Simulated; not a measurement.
I need a short molecular-dynamics run of FGaH, SMILES [F][GaH]. Use the Python package of the program (0.2.0). Use: BLYP, def2-SVP basis, multiplicity 2.

```yaml
atoms:
  - { symbol: F, position_ang: [-1.2173, 0.4592, -0.6247] }
  - { symbol: Ga, position_ang: [0.2781, 0.4020, 0.1987] }
  - { symbol: H, position_ang: [0.9282, -0.9260, 0.4127] }
```

Script `run_md.py`:
```python
'''Molecular dynamics of one FGaH molecule.'''

import dft as az
from ase import Atoms
import numpy as np

atoms = Atoms(['F', 'Ga', 'H'], positions=[
    (-1.2173, 0.4592, -0.6247),
    (0.2781, 0.402, 0.1987),
    (0.9282, -0.926, 0.4127),
])
system = az.Crystal.molecule_from_ase(atoms)

model = (
    system.calculation()
    .basis(gaussian='def2-SVP')
    .functional('BLYP')
    .spin('collinear', total=1)
    .md('nve', timestep=0.5, steps=30, temperature=300, initial_velocities='maxwell_boltzmann', seed=4)
)
frames = []
model.session().plan().execute(on_event=lambda e: frames.append(e['data']) if e['event'] == 'md_step' else None)
print('t (fs)   E_pot (eV)      E_kin (eV)   T (K)   d(0-1) (A)')
for f in frames[::2]:
    xyz = np.array(f['positions_ang'])
    print(f'{f["time_fs"]:6.2f} {f["lagrangian_ev"]:14.5f} {f["e_kin_ev"]:10.5f} {f["temperature_k"]:8.1f} {np.linalg.norm(xyz[0] - xyz[1]):9.4f}')
kept = np.array([f['conserved_ev'] for f in frames])
print(f'conserved energy moves by at most {1000 * np.ptp(kept):.3f} meV')
```

```console
$ python run_md.py
t (fs)   E_pot (eV)      E_kin (eV)   T (K)   d(0-1) (A)
  0.00   -55103.57388    0.03878    300.0    1.7081
  1.00   -55103.55426    0.01928    149.1    1.7034
  2.00   -55103.57663    0.04136    320.0    1.7003
  3.00   -55103.62384    0.08815    681.9    1.6987
  4.00   -55103.66983    0.13389   1035.8    1.6988
  5.00   -55103.69754    0.16160   1250.2    1.7007
  6.00   -55103.70404    0.16823   1301.5    1.7042
  7.00   -55103.69533    0.15968   1235.3    1.7094
  8.00   -55103.67977    0.14425   1116.0    1.7161
  9.00   -55103.66425    0.12880    996.4    1.7242
 10.00   -55103.65313    0.11771    910.7    1.7336
 11.00   -55103.64861    0.11321    875.8    1.7440
 12.00   -55103.65145    0.11605    897.8    1.7553
 13.00   -55103.66158    0.12617    976.1    1.7673
 14.00   -55103.67836    0.14293   1105.8    1.7798
 15.00   -55103.70064    0.16518   1277.9    1.7925
conserved energy moves by at most 0.980 meV
```

Notes:
- Total energies depend on the basis set; only differences at equal settings carry meaning.
- The trajectory is only some femtoseconds long, so its temperature is not equilibrated; where the script doesn't relax first, it starts from a rough generated geometry.
- The species is open-shell (spin multiplicity 2).
- The temperature counts the internal degrees of freedom alone.
- Hardware and time: 21 s on 1 thread of Intel(R) Xeon(R) 6975P-C (Granite Rapids) (shared host), peak memory 0.19 GiB.

(Lines on the test bed's own set-up are left out of the output.)
